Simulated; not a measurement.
# Rb2TeO3: a trial structure relaxed, part 2 of 3

Aim: relax Rb2TeO3 from this start, Li3LaBi2 type (P-3m1, No. 164), and see where it ends.

DFT PBE, scalar-relativistic, plane waves, PAW. The steps go on from the part before.

### Step 3. A loose first relaxation

File input.yaml:

```yaml
crystal:
  lattice:
    - [4.6752172407, 0.0, 0.0]
    - [-2.3376086203, 4.0488568986, 0.0]
    - [0.0, 0.0, 7.5017265052]
  atoms:
    - { symbol: Rb, position: [0.3333333333, 0.6666666667, 0.25575] }
    - { symbol: Rb, position: [0.6666666667, 0.3333333333, 0.74425] }
    - { symbol: Te, position: [0.0, 0.0, 0.0] }
    - { symbol: O, position: [0.3333333333, 0.6666666667, 0.646] }
    - { symbol: O, position: [0.6666666667, 0.3333333333, 0.354] }
    - { symbol: O, position: [0.0, 0.0, 0.5] }
basis:
  ecutwfc: 420
kpoints:
  mp_grid: { grid: [6, 6, 2] }
hamiltonian:
  xc: pbe
scf:
  occupations: { method: gaussian, width: 0.1 }
  lower_state_search: "off"
output:
  forces: true
  stress: true
  eigenvalues: true
relax:
  adjacent_minimum: "off"
  f_tol: 0.04
  max_steps: 70
  cell: { stress_tol: 0.4 }
```

On the command line:

```sh
$ dft run input.yaml --threads 1 --pin off --max-ram 2560MiB --backend cpu --events-out ev --progress --plain --runs-dir out
```

Standard output:

```text
Warning: RAYON_NUM_THREADS=1 ignored (pool sized by the plan → 1); use --threads N
Engine: dft, aarch64-unknown-linux-gnu
Pseudopotentials: kind: paw
Pseudopotential: Rb, paw, valence charge 9, recommended cutoff 420 eV (normal), Rb.paw
Pseudopotential: Te, paw, valence charge 16, recommended cutoff 420 eV (normal), Te.paw
Pseudopotential: O, paw, valence charge 6, recommended cutoff 420 eV (normal), O.paw
Functional definition: PBE
  parameter kappa = 0.804
  parameter beta = 0.06672455060314922
  exchange = pbe_x(kappa = kappa, mu = beta*pi^2/3)
  correlation = pbe_c(beta = beta)
Crystal: 6 atoms, lattice volume = 142.002 Å³
Basis set: ecut = 420 eV, 2791 PW (Γ), exchange–correlation on 64×64×108 points (8 copies of the dense FFT grid, shifted against one another)
Bands: 32, of which v1, the nominal top of the filled ones, is band 26 counted from 1 (25 counted from 0)
Symmetry: 12 space group operations
Space group: P-3m1 (ITA 164), of the structure as read, at distance tolerance 5.2e-5 Å
k-points: 14 of 72
Non-local potential: Rb, projectors of the file, l = 0: 3, l = 1: 2, l = 2: 2
Non-local potential: Te, projectors of the file, l = 0: 2, l = 1: 2, l = 2: 2, l = 3: 2
Non-local potential: O, projectors of the file, l = 0: 2, l = 1: 2, l = 2: 1
PAW form: soft (Blöchl's): semilocal exchange-correlation on the pseudo side does not see the compensation charge
PAW one-centre angular grid: Rb, 110 points (default); XC on 64 Gauss nodes
PAW one-centre angular grid: Te, 590 points (default); XC on 64 Gauss nodes
PAW one-centre angular grid: O, 110 points (default); XC on 64 Gauss nodes
Initial density: superposition of atomic densities (neutral atoms: chi_scale 0, normalization atom), corrected by the library's trained network
Initial wavefunctions: pseudopotential atomic-orbital guess
Functional: x = pbe(κ = 0.804, μ = 0.2195149727645171), c = pbe(β = 0.06672455060314922)
SCF iter   1: F=—  HF=-15205.354451 eV  |F-HF|=—  |Δ(HF+E_count)|=         —  Δρ=2.25e-2  dr2=1.04e0  ethr=1.77e-3  ⟨swp⟩=9.1  Hψ=2116  notcnv=0
preconditioner: auto → Kerker (q_TF=auto, 2.308 Å⁻¹)  [metal: Δε(μ)=0.021 eV  Ē_g=9.567 eV  σ=0.100 eV  W_gap=0.12  n_scr=34 (ndim 8)  ℏωp=19.2 eV  f_vac=0.003  D(μ)=20.12/eV (n_scr^D=312)]
SCF iter   2: F=—  HF=-15205.326323 eV  |F-HF|=—  |Δ(HF+E_count)|=   2.81e-2  Δρ=8.84e-3  dr2=1.78e-1  ethr=1.77e-3  ⟨swp⟩=1.0  Hψ=560  notcnv=0
SCF iter   3: F=—  HF=-15205.320956 eV  |F-HF|=—  |Δ(HF+E_count)|=   5.37e-3  Δρ=1.42e-3  dr2=3.44e-3  ethr=3.41e-4  ⟨swp⟩=1.0  Hψ=448  notcnv=0
SCF iter   4: F=—  HF=-15205.321135 eV  |F-HF|=—  |Δ(HF+E_count)|=   1.79e-4  Δρ=4.75e-4  dr2=4.58e-4  ethr=6.61e-6  ⟨swp⟩=1.6  Hψ=470  notcnv=0
SCF iter   5: F=—  HF=-15205.321197 eV  |F-HF|=—  |Δ(HF+E_count)|=   6.16e-5  Δρ=2.03e-4  dr2=8.11e-5  ethr=8.82e-7  ⟨swp⟩=2.3  Hψ=636  notcnv=0
SCF iter   6: F=—  HF=-15205.321069 eV  |F-HF|=—  |Δ(HF+E_count)|=   1.28e-4  Δρ=4.41e-5  dr2=2.92e-6  ethr=1.56e-7  ⟨swp⟩=2.2  Hψ=697  notcnv=0
SCF iter   7: F=—  HF=-15205.321071 eV  |F-HF|=—  |Δ(HF+E_count)|=   1.70e-6  Δρ=1.63e-5  dr2=3.66e-7  ethr=5.61e-9  ⟨swp⟩=2.1  Hψ=707  notcnv=0
SCF iter   8: F=-15205.321071 eV  HF=-15205.321071 eV  |F-HF|=3.59e-9  |Δ(HF+E_count)|=   1.87e-7  Δρ=4.52e-6  dr2=4.01e-8  ethr=1.92e-10  ⟨swp⟩=6.9  Hψ=2186  notcnv=0
SCF 1 converged in 8 iterations: F = -15205.321071 eV  dr2 = 4.01e-8
relax step   1: F+E_penalty+E_count = -15205.32107103 eV  Δ(F+E_penalty+E_count) = +0.000e0 eV  max|allowed force component| = 1.530e0 eV/Å  Δτ_max = 0.0000 Å  P = +0.394 GPa  Ω = 142.002 Å³  (8 SCF iters, dr2 threshold 1.00e-7 eV, accepted)
[... from here on, the SCF cycles and remarks between the steps are left out ...]
relax step   2: F+E_penalty+E_count = -15205.83244010 eV  Δ(F+E_penalty+E_count) = -5.114e-1 eV  max|allowed force component| = 8.518e-1 eV/Å  Δτ_max = 0.1951 Å  P = -0.100 GPa  Ω = 142.325 Å³  energy of the carried Pulay correction = -5.217e-4 eV  (14 SCF iters, dr2 threshold 6.00e-7 eV, accepted)
relax step   3: F+E_penalty+E_count = -15206.36191639 eV  Δ(F+E_penalty+E_count) = -5.295e-1 eV  max|allowed force component| = 9.596e-1 eV/Å  Δτ_max = 0.1934 Å  P = -0.308 GPa  Ω = 140.595 Å³  energy of the carried Pulay correction = +2.289e-3 eV  (13 SCF iters, dr2 threshold 6.00e-7 eV, accepted)
relax step   4: F+E_penalty+E_count = -15206.92750434 eV  Δ(F+E_penalty+E_count) = -5.656e-1 eV  max|allowed force component| = 1.429e0 eV/Å  Δτ_max = 0.1971 Å  P = -1.218 GPa  Ω = 138.821 Å³  energy of the carried Pulay correction = +5.205e-3 eV  (13 SCF iters, dr2 threshold 6.00e-7 eV, accepted)
relax step   5: F+E_penalty+E_count = -15207.63194263 eV  Δ(F+E_penalty+E_count) = -7.044e-1 eV  max|allowed force component| = 1.743e0 eV/Å  Δτ_max = 0.1950 Å  P = -2.413 GPa  Ω = 136.004 Å³  energy of the carried Pulay correction = +9.916e-3 eV  (10 SCF iters, dr2 threshold 6.00e-7 eV, accepted)
relax step   6: F+E_penalty+E_count = -15208.42284163 eV  Δ(F+E_penalty+E_count) = -7.909e-1 eV  max|allowed force component| = 1.866e0 eV/Å  Δτ_max = 0.1956 Å  P = -3.579 GPa  Ω = 132.061 Å³  energy of the carried Pulay correction = +1.667e-2 eV  (10 SCF iters, dr2 threshold 6.00e-7 eV, accepted)
relax step   7: F+E_penalty+E_count = -15209.24337156 eV  Δ(F+E_penalty+E_count) = -8.205e-1 eV  max|allowed force component| = 1.867e0 eV/Å  Δτ_max = 0.1950 Å  P = -4.481 GPa  Ω = 127.190 Å³  energy of the carried Pulay correction = +2.529e-2 eV  (11 SCF iters, dr2 threshold 6.00e-7 eV, accepted)
relax step   8: F+E_penalty+E_count = -15210.05239811 eV  Δ(F+E_penalty+E_count) = -8.090e-1 eV  max|allowed force component| = 1.728e0 eV/Å  Δτ_max = 0.1936 Å  P = -4.759 GPa  Ω = 121.172 Å³  energy of the carried Pulay correction = +3.638e-2 eV  (11 SCF iters, dr2 threshold 6.00e-7 eV, accepted)
relax step   9: F+E_penalty+E_count = -15210.79533392 eV  Δ(F+E_penalty+E_count) = -7.429e-1 eV  max|allowed force component| = 1.443e0 eV/Å  Δτ_max = 0.1943 Å  P = -4.178 GPa  Ω = 114.613 Å³  energy of the carried Pulay correction = +4.906e-2 eV  (10 SCF iters, dr2 threshold 6.00e-7 eV, accepted)
relax step  10: F+E_penalty+E_count = -15211.39662309 eV  Δ(F+E_penalty+E_count) = -6.013e-1 eV  max|allowed force component| = 1.065e0 eV/Å  Δτ_max = 0.1950 Å  P = -2.531 GPa  Ω = 108.510 Å³  energy of the carried Pulay correction = +6.146e-2 eV  (9 SCF iters, dr2 threshold 6.00e-7 eV, accepted)
relax step  11: F+E_penalty+E_count = -15211.88635453 eV  Δ(F+E_penalty+E_count) = -4.897e-1 eV  max|allowed force component| = 8.327e-1 eV/Å  Δτ_max = 0.1635 Å  P = -1.271 GPa  Ω = 107.290 Å³  energy of the carried Pulay correction = +6.401e-2 eV  (8 SCF iters, dr2 threshold 6.00e-7 eV, accepted)
relax step  12: F+E_penalty+E_count = -15212.33516509 eV  Δ(F+E_penalty+E_count) = -4.488e-1 eV  max|allowed force component| = 4.400e-1 eV/Å  Δτ_max = 0.1955 Å  P = +1.335 GPa  Ω = 104.533 Å³  energy of the carried Pulay correction = +6.987e-2 eV  (11 SCF iters, dr2 threshold 6.00e-7 eV, accepted)
relax step  13: F+E_penalty+E_count = -15212.71498459 eV  Δ(F+E_penalty+E_count) = -3.798e-1 eV  max|allowed force component| = 1.262e-1 eV/Å  Δτ_max = 0.1397 Å  P = +1.825 GPa  Ω = 106.615 Å³  energy of the carried Pulay correction = +6.544e-2 eV  (7 SCF iters, dr2 threshold 6.00e-7 eV, accepted)
relax step  14: F+E_penalty+E_count = -15213.00473054 eV  Δ(F+E_penalty+E_count) = -2.897e-1 eV  max|allowed force component| = 1.149e-1 eV/Å  Δτ_max = 0.0399 Å  P = +1.533 GPa  Ω = 109.172 Å³  energy of the carried Pulay correction = +6.009e-2 eV  (10 SCF iters, dr2 threshold 6.00e-7 eV, accepted)
relax step  15: F+E_penalty+E_count = -15213.27700466 eV  Δ(F+E_penalty+E_count) = -2.723e-1 eV  max|allowed force component| = 9.997e-2 eV/Å  Δτ_max = 0.0407 Å  P = +1.770 GPa  Ω = 110.463 Å³  energy of the carried Pulay correction = +5.743e-2 eV  (9 SCF iters, dr2 threshold 6.00e-7 eV, accepted)
relax step  16: F+E_penalty+E_count = -15213.47294527 eV  Δ(F+E_penalty+E_count) = -1.959e-1 eV  max|allowed force component| = 1.098e-1 eV/Å  Δτ_max = 0.0193 Å  P = +0.759 GPa  Ω = 113.437 Å³  energy of the carried Pulay correction = +5.140e-2 eV  (9 SCF iters, dr2 threshold 6.00e-7 eV, accepted)
relax step  17: F+E_penalty+E_count = -15213.63474913 eV  Δ(F+E_penalty+E_count) = -1.618e-1 eV  max|allowed force component| = 1.734e-1 eV/Å  Δτ_max = 0.0542 Å  P = +1.330 GPa  Ω = 113.169 Å³  energy of the carried Pulay correction = +5.194e-2 eV  (11 SCF iters, dr2 threshold 6.00e-7 eV, accepted)
relax step  18: F+E_penalty+E_count = -15213.77987680 eV  Δ(F+E_penalty+E_count) = -1.451e-1 eV  max|allowed force component| = 1.255e-1 eV/Å  Δτ_max = 0.1073 Å  P = +0.964 GPa  Ω = 112.696 Å³  energy of the carried Pulay correction = +5.289e-2 eV  (10 SCF iters, dr2 threshold 6.00e-7 eV, accepted)
relax step  19: F+E_penalty+E_count = -15213.70977740 eV  Δ(F+E_penalty+E_count) = +7.010e-2 eV  max|allowed force component| = 7.088e-1 eV/Å  Δτ_max = 0.1290 Å  P = -0.808 GPa  Ω = 112.757 Å³  energy of the carried Pulay correction = +5.277e-2 eV  (9 SCF iters, dr2 threshold 6.00e-7 eV, rejected (line search))
relax step  20: F+E_penalty+E_count = -15213.79938743 eV  Δ(F+E_penalty+E_count) = -1.951e-2 eV  max|allowed force component| = 3.664e-2 eV/Å  Δτ_max = 0.0182 Å  P = -0.158 GPa  Ω = 114.080 Å³  energy of the carried Pulay correction = +5.012e-2 eV  (12 SCF iters, accepted)
relax step  21: F+E_penalty+E_count = -15214.01141922 eV  Δ(F+E_penalty+E_count) = -2.120e-1 eV  max|allowed force component| = 3.270e-2 eV/Å  Δτ_max = 0.0000 Å  P = +1.577 GPa  Ω = 114.080 Å³  stress off target by 5.37e0 GPa  SCF on the basis re-selected at this cell (its energy is not comparable with the rows above)  (10 SCF iters)
relax step  22: F+E_penalty+E_count = -15214.08134734 eV  Δ(F+E_penalty+E_count) = -6.993e-2 eV  max|allowed force component| = 3.780e-2 eV/Å  Δτ_max = 0.0121 Å  P = +1.125 GPa  Ω = 115.145 Å³  energy of the carried Pulay correction = -2.375e-3 eV  (9 SCF iters, dr2 threshold 6.00e-7 eV, accepted)
relax step  23: F+E_penalty+E_count = -15214.16315299 eV  Δ(F+E_penalty+E_count) = -8.181e-2 eV  max|allowed force component| = 3.713e-2 eV/Å  Δτ_max = 0.0065 Å  P = +0.708 GPa  Ω = 116.725 Å³  energy of the carried Pulay correction = -5.875e-3 eV  (8 SCF iters, dr2 threshold 6.00e-7 eV, accepted)
relax step  24: F+E_penalty+E_count = -15214.21596411 eV  Δ(F+E_penalty+E_count) = -5.281e-2 eV  max|allowed force component| = 1.044e-1 eV/Å  Δτ_max = 0.0408 Å  P = +0.205 GPa  Ω = 118.747 Å³  energy of the carried Pulay correction = -1.031e-2 eV  (11 SCF iters, dr2 threshold 6.00e-7 eV, accepted)
relax step  25: F+E_penalty+E_count = -15214.21908705 eV  Δ(F+E_penalty+E_count) = -3.123e-3 eV  max|allowed force component| = 9.328e-2 eV/Å  Δτ_max = 0.0280 Å  P = +0.173 GPa  Ω = 118.422 Å³  energy of the carried Pulay correction = -9.894e-3 eV  (10 SCF iters, dr2 threshold 6.00e-7 eV, accepted)
relax step  26: F+E_penalty+E_count = -15214.22117678 eV  Δ(F+E_penalty+E_count) = -2.090e-3 eV  max|allowed force component| = 4.689e-2 eV/Å  Δτ_max = 0.0180 Å  P = -0.118 GPa  Ω = 119.621 Å³  energy of the carried Pulay correction = -1.220e-2 eV  (10 SCF iters, dr2 threshold 5.44e-7 eV, accepted)
relax step  27: F+E_penalty+E_count = -15214.22285762 eV  Δ(F+E_penalty+E_count) = -1.681e-3 eV  max|allowed force component| = 4.096e-3 eV/Å  Δτ_max = 0.0079 Å  P = +0.036 GPa  Ω = 119.086 Å³  energy of the carried Pulay correction = -1.113e-2 eV  (8 SCF iters, dr2 threshold 1.37e-7 eV, accepted)
relax step  28: F+E_penalty+E_count = -15214.27067634 eV  Δ(F+E_penalty+E_count) = -4.782e-2 eV  max|allowed force component| = 6.847e-3 eV/Å  Δτ_max = 0.0000 Å  P = +0.542 GPa  Ω = 119.086 Å³  stress off target by 1.39e0 GPa  SCF on the basis re-selected at this cell (its energy is not comparable with the rows above)  (8 SCF iters)
relax step  29: F+E_penalty+E_count = -15214.27910470 eV  Δ(F+E_penalty+E_count) = -8.428e-3 eV  max|allowed force component| = 8.890e-3 eV/Å  Δτ_max = 0.0085 Å  P = +0.204 GPa  Ω = 120.469 Å³  energy of the carried Pulay correction = -3.091e-3 eV  (7 SCF iters, dr2 threshold 6.00e-7 eV, accepted)
relax step  30: F+E_penalty+E_count = -15214.27791107 eV  Δ(F+E_penalty+E_count) = +1.194e-3 eV  max|allowed force component| = 1.186e-2 eV/Å  Δτ_max = 0.0109 Å  P = -0.106 GPa  Ω = 121.692 Å³  energy of the carried Pulay correction = -5.976e-3 eV  (7 SCF iters, dr2 threshold 5.71e-7 eV, accepted)
relax step  31: F+E_penalty+E_count = -15214.28555368 eV  Δ(F+E_penalty+E_count) = -7.643e-3 eV  max|allowed force component| = 1.170e-2 eV/Å  Δτ_max = 0.0000 Å  P = -0.071 GPa  Ω = 121.692 Å³  stress off target by 1.21e-1 GPa  SCF on the basis re-selected at this cell (its energy is not comparable with the rows above)  (6 SCF iters)
basis re-selected at this cell: Δ(F+E_penalty+E_count) = -7.643e-3 eV, ΔP = +0.035 GPa vs the last step (what re-selecting the basis moved, of the pressure what is left beyond the Pulay correction that the steps carried, after the strain that the cell walked since its last selection, with what the two solves' SCF thresholds leave and, on support functions, any second-order correction that the steps lacked; it is no measure of the basis error at this ecutwfc). This SCF's stress stands 1.21e-1 GPa from its target on what of the cell is left free (relax.cell.stress_tol is 4.00e-1 GPa) and its largest allowed force component is 1.17e-2 eV/Å (relax.f_tol is 4.00e-2 eV/Å): within both
SCF converged after 6 iterations
Free energy (F): -15214.285554 eV
Harris-Foulkes:  -15214.285554 eV  (|F-HF|=2.52e-9)
Internal energy: -15214.244628 eV  (E = F + TS)
E sigma→0 (E₀):  -15214.265091 eV
Entropy (-TS):   -0.040926 eV (-6.821 meV/atom)
Fermi energy:    6.872722 eV
--- Per-component energies (eV) ---
  E_band       = -423.712521
  E_kinetic    = 1086.996969
  E_local      = -4225.945751  (includes V_loc(G=0)·N_el)
  E_nonlocal   = 179.500348
  E_hartree    = 1876.254657
  E_xc         = -608.040405
  E_vxc        = -661.741556  (∫ρ·V_xc dr)
  E_paw        = -10368.272625  (= ΣΔE_a)
  E_vpaw       = -555.038721  (= ΣTr[D̂ρ^β])
  E_aug_tail   = 0.006777  (compensation charges beyond the density's cutoff)
  E_ewald      = -3154.744597
  E_smearing   = -0.040926  (= −TS)
  E_closure    = 0.000000  (closes the sum)
  Σ components = -15214.285554   (vs F -15214.285554, Δ=0.00e0)
--- Forces (eV/Å), atoms counted from 1 ---
  atom   1  Rb     0.00000000    -0.00000000    -0.00224495
  atom   2  Rb    -0.00000000     0.00000000     0.00224495
  atom   3  Te     0.00000000     0.00000000     0.00000000
  atom   4  O      0.00000000    -0.00000000     0.01169990
  atom   5  O     -0.00000000    -0.00000000    -0.01169990
  atom   6  O      0.00000000     0.00000000     0.00000000
  max |Σ_I F_I| component: 2.31e-17 eV/Å
--- Stress (GPa, compression-positive) ---
       -0.120754      -0.000000      -0.000000
       -0.000000      -0.120754      -0.000000
       -0.000000      -0.000000       0.029007
  P = ⅓ Tr σ = -0.0708 GPa (-0.708 kbar)
--- Band table (eV; the first three rows and the last of 14) ---
  k-point 0: bands = ["-31.9109", "-31.9109", "-31.8088", "-31.8088", "-31.7969", "-18.8836", "-18.8251", "-12.6414", "-10.9933", "-8.0491", "-3.0053", "-2.8096", "-2.6695", "-2.4363", "-2.4363", "-2.4231", "-2.4231", "2.6334", "2.6334", "3.1090", "3.1090", "3.7306", "3.9063", "5.7931", "6.3120", "6.8780", "6.8780", "9.0026", "9.0026", "10.5155", "11.7180", "13.5061"]
[... 3 lines left out ...]
--- Relaxed structure (28 steps of the walk, 27 accepted, 3 SCFs on fresh bases) ---
  F+E_penalty+E_count = -15214.28555368 eV   max|allowed force component| = 1.170e-2 eV/Å   (the final SCF, on the basis selected at the relaxed cell)
  cell:  # Å, volume = 121.6922 Å³
    - [3.6641014160567913, -2.262422644275945e-11, 1.323174266626786e-32]
    - [-1.8320507080088024, 3.1732049083590277, -1.0877196361034149e-32]
    - [8.769447779610283e-33, -1.7844672356799082e-32, 10.46639815425709]
  atoms:
    - { symbol: Rb, position: [0.33333333333333326, 0.6666666666666666, 0.3392620766090346] }
    - { symbol: Rb, position: [0.6666666666666666, 0.3333333333333333, 0.6607379233909656] }
    - { symbol: Te, position: [-6.197868445713632e-34, 1.0174106573215597e-34, -9.24972924445775e-19] }
    - { symbol: O, position: [0.33333333333333326, 0.6666666666666666, 0.9047064327230863] }
    - { symbol: O, position: [0.6666666666666666, 0.3333333333333333, 0.09529356727691354] }
    - { symbol: O, position: [-1.8689989222174397e-33, -1.0438369083396766e-34, 0.49999999999999994] }
```

Run time: 2.2 min. Hardware: 1 thread of Arm Neoverse V2, shared host; peak memory 0.4 GiB.

Relaxation path:

```
step  E - E(step 1) (eV/cell)  largest force component (eV/Å)  pressure (GPa)  volume (Å³)
   1                   0.0000                          1.5301            0.39       142.00
   2                  -0.5114                          0.8518           -0.10       142.33
   3                  -1.0408                          0.9596           -0.31       140.59
   4                  -1.6064                          1.4293           -1.22       138.82
   5                  -2.3109                          1.7431           -2.41       136.00
   6                  -3.1018                          1.8665           -3.58       132.06
   7                  -3.9223                          1.8665           -4.48       127.19
   8                  -4.7313                          1.7277           -4.76       121.17
   9                  -5.4743                          1.4435           -4.18       114.61
  10                  -6.0756                          1.0646           -2.53       108.51
  11                  -6.5653                          0.8327           -1.27       107.29
  12                  -7.0141                          0.4400            1.34       104.53
  13                  -7.3939                          0.1262            1.82       106.62
  14                  -7.6837                          0.1149            1.53       109.17
  15                  -7.9559                          0.1000            1.77       110.46
  16                  -8.1519                          0.1098            0.76       113.44
  17                  -8.3137                          0.1734            1.33       113.17
  18                  -8.4588                          0.1255            0.96       112.70
  19                  -8.3887                          0.7088           -0.81       112.76
  20                  -8.4783                          0.0366           -0.16       114.08
  21                  -8.6903                          0.0327            1.58       114.08
  22                  -8.7603                          0.0378            1.13       115.15
  23                  -8.8421                          0.0371            0.71       116.73
  24                  -8.8949                          0.1044            0.20       118.75
  25                  -8.8980                          0.0933            0.17       118.42
  26                  -8.9001                          0.0469           -0.12       119.62
  27                  -8.9018                          0.0041            0.04       119.09
  28                  -8.9496                          0.0068            0.54       119.09
  29                  -8.9580                          0.0089            0.20       120.47
  30                  -8.9568                          0.0119           -0.11       121.69
  31                  -8.9645                          0.0117           -0.07       121.69
```

Step 1 is the start. Steps 21, 28, 31 each repeat the geometry before them on a plane-wave basis chosen anew, so the energy can jump there without any move. Step 19 was tried and not accepted.

|  | before | after | change |
| --- | --- | --- | --- |
| a (Å) | 4.675 | 3.664 | -21.6 % |
| b (Å) | 4.675 | 3.664 | -21.6 % |
| c (Å) | 7.502 | 10.466 | +39.5 % |
| volume (Å³/atom) | 23.67 | 20.28 | -14.3 % |
| shortest distance (Å) | 2.798 | 2.339 | -16.4 % |
| space group (0.01 Å) | P-3m1 | P-3m1 | same |

Forces and stress were held to the start's 12 operations: a distortion of lower symmetry was not tested.

(Continued in part 3 of 3.)
